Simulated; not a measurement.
# Be4GaSb3: what a guessed cell relaxes into, part 2 of 2

Aim: relax a trial structure of Be4GaSb3 and see where it ends.

DFT PBE, scalar-relativistic, plane waves, PAW.

**4. Relaxation on the finer mesh**

The end of the coarse run is made exact in the group found at a tolerance of 0.06 Å and reduced to its primitive cell.

Input file input.yaml:

```yaml
crystal:
  lattice:
    - [5.3043778463, 0.0, 0.0]
    - [0.0, 5.3043778463, 0.0]
    - [0.0, 0.0, 5.3043778463]
  atoms:
    - { symbol: Be, position: [0.5, 0.0, 0.0] }
    - { symbol: Be, position: [0.0, 0.5, 0.0] }
    - { symbol: Be, position: [0.0, 0.0, 0.5] }
    - { symbol: Be, position: [0.0, 0.0, 0.0] }
    - { symbol: Ga, position: [0.5, 0.5, 0.5] }
    - { symbol: Sb, position: [0.0, 0.5, 0.5] }
    - { symbol: Sb, position: [0.5, 0.0, 0.5] }
    - { symbol: Sb, position: [0.5, 0.5, 0.0] }
basis:
  ecutwfc: 420
kpoints:
  mp_grid: { grid: [8, 8, 8] }
hamiltonian:
  xc: pbe
scf:
  occupations: { method: gaussian, width: 0.1 }
output:
  forces: true
  stress: true
  eigenvalues: true
relax:
  adjacent_minimum: "off"
  f_tol: 0.01
  max_steps: 80
  cell: { stress_tol: 0.05 }
```

Launch:

```sh
$ dft run input.yaml --threads 1 --pin off --max-ram 2048MiB --backend cpu --events-out ev --progress --plain --runs-dir out
```

Log, cut to the lines that bear on the results:

```text
Warning: RAYON_NUM_THREADS=1 ignored (pool sized by the plan → 1); use --threads N
[...]
Pseudopotentials: kind: paw
Pseudopotential: Be, paw, valence charge 2, recommended cutoff 420 eV (normal), Be.paw
Pseudopotential: Ga, paw, valence charge 13, recommended cutoff 420 eV (normal), Ga.paw
Pseudopotential: Sb, paw, valence charge 15, recommended cutoff 420 eV (normal), Sb.paw
Functional definition: PBE
[...]
Crystal: 8 atoms, lattice volume = 149.246 Å³
Basis set: ecut = 420 eV, 2945 PW (Γ), exchange–correlation on 72×72×72 points (8 copies of the dense FFT grid, shifted against one another)
Bands: 41, of which v1, the nominal top of the filled ones, is band 33 counted from 1 (32 counted from 0)
Symmetry: 48 space group operations
Space group: Pm-3m (ITA 221), of the structure as read, at distance tolerance 5.3e-5 Å
k-points: 35 of 512
[...]
  cell:  # Å, volume = 149.8768 Å³
    - [5.311837268372903, -2.8888949165808538e-34, -1.2839532962581572e-34]
    - [-3.209883240645393e-35, 5.311837268372903, 0.0]
    - [-1.2839532962581572e-34, 0.0, 5.311837268372903]
  atoms:
    - { symbol: Be, position: [0.49999999999999994, -6.329106833498319e-47, 2.132598962182563e-47] }
    - { symbol: Be, position: [-1.2314542898661209e-45, 0.49999999999999994, -6.879628217645407e-49] }
    - { symbol: Be, position: [-1.2727331362399623e-45, 1.5135182078819943e-46, 0.49999999999999994] }
    - { symbol: Be, position: [-4.526795367210692e-46, 4.127776930587258e-47, -1.6579904004525485e-46] }
    - { symbol: Ga, position: [0.49999999999999994, 0.49999999999999994, 0.49999999999999994] }
    - { symbol: Sb, position: [9.768955015386975e-47, 0.49999999999999994, 0.49999999999999994] }
    - { symbol: Sb, position: [0.49999999999999994, -4.678407348545379e-47, 0.49999999999999994] }
    - { symbol: Sb, position: [0.49999999999999994, 0.49999999999999994, -1.2177116019180043e-46] }
```

Run time: 47 s. Hardware: 1 thread of Arm Neoverse V2, shared host; peak memory 0.49 GiB.

Relaxation path:

| step | E - E(step 1) (eV/cell) | largest force component (eV/Å) | pressure (GPa) | volume (Å³) |
| --- | --- | --- | --- | --- |
| 1 | 0.0000 | 0.0000 | 0.27 | 149.25 |
| 2 | 0.0001 | 0.0000 | -0.22 | 150.38 |
| 3 | -0.0004 | 0.0000 | 0.00 | 149.88 |
| 4 | -0.0005 | 0.0000 | 0.00 | 149.88 |

Step 1 is the start. Step 4 repeats the geometry before it on a plane-wave basis chosen anew for that cell, so its energy need not be comparable with the rows above.

|  | before | after | change |
| --- | --- | --- | --- |
| a (Å) | 5.304 | 5.312 | +0.1 % |
| b (Å) | 5.304 | 5.312 | +0.1 % |
| c (Å) | 5.304 | 5.312 | +0.1 % |
| volume (Å³/atom) | 18.66 | 18.73 | +0.4 % |
| shortest distance (Å) | 2.652 | 2.656 | +0.1 % |
| space group (0.01 Å) | Pm-3m | Pm-3m | same |

Forces and stress were held to the start's 48 operations: a distortion of lower symmetry was not tested.

**5. The same system, input altered**

input.yaml, as its differences from that of step 4:

```diff
@@ -14,2 +14,3 @@
     - { symbol: Sb, position: [0.5, 0.5, 0.0] }
+  symmetry: { detect: false }
 basis:
@@ -22,6 +23,7 @@
   occupations: { method: gaussian, width: 0.1 }
+  n_extra_bands: 4
 output:
   forces: true
+  eigenvalues: true
   stress: true
-  eigenvalues: true
 relax:
```

Launch:

```sh
$ dft run input.yaml --threads 1 --pin off --max-ram 2048MiB --backend cpu --events-out ev --progress --plain --runs-dir out
```

Log:

```text
Warning: RAYON_NUM_THREADS=1 ignored (pool sized by the plan → 1); use --threads N
scf.n_extra_bands = 4 over 33 filled bands (N_el = 66.0): the run solves 37 bands
the start keeps a symmetry that the run doesn't impose, so 8 atoms are moved at random by 1.00e-2 Å, to let the relaxation leave a saddle point. relax.escape_saddle: false keeps them in place
Engine: dft, aarch64-unknown-linux-gnu
Pseudopotentials: kind: paw
Pseudopotential: Be, paw, valence charge 2, recommended cutoff 420 eV (normal), Be.paw
Pseudopotential: Ga, paw, valence charge 13, recommended cutoff 420 eV (normal), Ga.paw
Pseudopotential: Sb, paw, valence charge 15, recommended cutoff 420 eV (normal), Sb.paw
Functional definition: PBE
  parameter kappa = 0.804
  parameter beta = 0.06672455060314922
  exchange = pbe_x(kappa = kappa, mu = beta*pi^2/3)
  correlation = pbe_c(beta = beta)
Crystal: 8 atoms, lattice volume = 149.246 Å³
Basis set: ecut = 420 eV, 2945 PW (Γ), exchange–correlation on 72×72×72 points (8 copies of the dense FFT grid, shifted against one another)
Bands: 37, of which v1, the nominal top of the filled ones, is band 33 counted from 1 (32 counted from 0)
Symmetry: 1 space group operations
k-points: 260 of 512 (time reversal used)
Non-local potential: Be, projectors of the file, l = 0: 2, l = 1: 2, l = 2: 1
Non-local potential: Ga, projectors of the file, l = 0: 2, l = 1: 2, l = 2: 3, l = 3: 1
Non-local potential: Sb, projectors of the file, l = 0: 2, l = 1: 2, l = 2: 2, l = 3: 2
PAW form: soft (Blöchl's): semilocal exchange-correlation on the pseudo side does not see the compensation charge
PAW one-centre angular grid: Be, 110 points (default); XC on 64 Gauss nodes
PAW one-centre angular grid: Ga, 590 points (default); XC on 64 Gauss nodes
PAW one-centre angular grid: Sb, 590 points (default); XC on 64 Gauss nodes
Initial density: superposition of atomic densities (neutral atoms: chi_scale 0, normalization atom), corrected by the library's trained network
Initial wavefunctions: pseudopotential atomic-orbital guess
Functional: x = pbe(κ = 0.804, μ = 0.2195149727645171), c = pbe(β = 0.06672455060314922)
SCF iter   1: F=—  HF=-23602.378228 eV  |F-HF|=—  |Δ(HF+E_count)|=         —  Δρ=2.20e-3  dr2=1.28e-2  ethr=1.77e-3  ⟨swp⟩=8.7  Hψ=43126  notcnv=0
preconditioner: auto → Kerker (q_TF=auto, 2.381 Å⁻¹)  [metal: Δε(μ)=0.020 eV  Ē_g=8.887 eV  σ=0.100 eV  W_gap=0.11  n_scr=32 (ndim 8)  ℏωp=18.2 eV  f_vac=0.000  D(μ)=2.79/eV (n_scr^D=18)]
SCF iter   2: F=—  HF=-23602.371764 eV  |F-HF|=—  |Δ(HF+E_count)|=   6.46e-3  Δρ=1.35e-3  dr2=5.38e-3  ethr=1.94e-5  ⟨swp⟩=2.1  Hψ=16572  notcnv=0  defer=5
SCF iter   3: F=—  HF=-23602.370722 eV  |F-HF|=—  |Δ(HF+E_count)|=   1.04e-3  Δρ=6.46e-4  dr2=6.50e-4  ethr=8.16e-6  ⟨swp⟩=2.2  Hψ=18036  notcnv=0  defer=5
SCF iter   4: F=—  HF=-23602.370345 eV  |F-HF|=—  |Δ(HF+E_count)|=   3.77e-4  Δρ=2.10e-4  dr2=9.55e-5  ethr=9.86e-7  ⟨swp⟩=3.0  Hψ=19794  notcnv=0  defer=5
SCF iter   5: F=—  HF=-23602.370633 eV  |F-HF|=—  |Δ(HF+E_count)|=   2.88e-4  Δρ=1.07e-4  dr2=2.42e-5  ethr=1.45e-7  ⟨swp⟩=2.0  Hψ=18071  notcnv=0  defer=5
SCF iter   6: F=—  HF=-23602.370624 eV  |F-HF|=—  |Δ(HF+E_count)|=   9.24e-6  Δρ=2.94e-5  dr2=1.83e-6  ethr=3.67e-8  ⟨swp⟩=2.1  Hψ=15215  notcnv=0  defer=5
SCF iter   7: F=-23602.370624 eV  HF=-23602.370624 eV  |F-HF|=3.43e-8  |Δ(HF+E_count)|=   2.91e-8  Δρ=5.10e-6  dr2=7.23e-8  ethr=1.52e-10  ⟨swp⟩=5.0  Hψ=41967  notcnv=0
SCF 1 converged in 7 iterations: F = -23602.370624 eV  dr2 = 7.23e-8
relax step   1: F+E_penalty+E_count = -23602.37062356 eV  Δ(F+E_penalty+E_count) = +0.000e0 eV  max|allowed force component| = 5.424e-2 eV/Å  Δτ_max = 0.0000 Å  P = +0.277 GPa  Ω = 149.246 Å³  (7 SCF iters, dr2 threshold 1.00e-7 eV, accepted)
Crystal: 8 atoms, lattice volume = 150.364 Å³
Initial density: handed on by an earlier stage of this run
Initial wavefunctions: those handed on with the density
iter 1 solved again at ethr=1.47e-6 eV; its pass at ethr=3.10e-3 eV (dr2=9.71e-4 eV) is discarded
SCF iter   1: F=—  HF=-23602.371070 eV  |F-HF|=—  |Δ(HF+E_count)|=         —  Δρ=7.03e-4  dr2=1.20e-3  ethr=1.47e-6  ⟨swp⟩=3.0  Hψ=50312  notcnv=0
preconditioner: auto → Kerker (q_TF=auto, 2.378 Å⁻¹)  [metal: Δε(μ)=0.028 eV  Ē_g=8.821 eV  σ=0.100 eV  W_gap=0.16  n_scr=32 (ndim 8)  ℏωp=18.2 eV  f_vac=0.000  D(μ)=2.96/eV (n_scr^D=18)]
SCF iter   2: F=—  HF=-23602.370872 eV  |F-HF|=—  |Δ(HF+E_count)|=   1.98e-4  Δρ=4.05e-4  dr2=4.40e-4  ethr=1.47e-6  ⟨swp⟩=1.2  Hψ=9688  notcnv=0
SCF iter   3: F=—  HF=-23602.370769 eV  |F-HF|=—  |Δ(HF+E_count)|=   1.04e-4  Δρ=5.85e-5  dr2=1.04e-5  ethr=6.67e-7  ⟨swp⟩=2.0  Hψ=12111  notcnv=0
SCF iter   4: F=—  HF=-23602.371140 eV  |F-HF|=—  |Δ(HF+E_count)|=   3.71e-4  Δρ=3.28e-5  dr2=1.73e-6  ethr=1.58e-8  ⟨swp⟩=2.0  Hψ=14326  notcnv=0
SCF iter   5: F=—  HF=-23602.371139 eV  |F-HF|=—  |Δ(HF+E_count)|=   7.20e-7  Δρ=1.36e-5  dr2=3.87e-7  ethr=2.63e-9  ⟨swp⟩=2.0  Hψ=14158  notcnv=0
```

It took 4.1 min on 1 thread of Arm Neoverse V2, shared host.

**6. What went wrong**

The run was stopped at its time limit.

The size of the job: 8 atoms, 37 bands, 1 geometry steps done, 12 SCF cycles over all loops.


**7. Results**

The summary covers parts 1 to 2. Changes of volume or cell count from the first structure of part 1.

```
                              quantity                                                                      value
symmetry at the end (tolerance 0.05 Å)                                                space group Pm-3m (No. 221)
                     conventional cell  a = 5.312 Å, b = 5.312 Å, c = 5.312 Å, α = 90.00°, β = 90.00°, γ = 90.00°
                                volume                                                              18.73 Å³/atom
              energy over the elements                                                              +0.65 eV/atom
                       gap on the mesh                                                               none (metal)
```

**Reading.** The space group Pm-3m (No. 221) is kept, and the volume per atom shrinks by 11.1 % from the first guess. The formation energy is positive, so the separate elements lie lower. No finished test with a distortion of lower symmetry is shown, so the end may be a saddle point. The runs treat Sb without spin-orbit coupling.
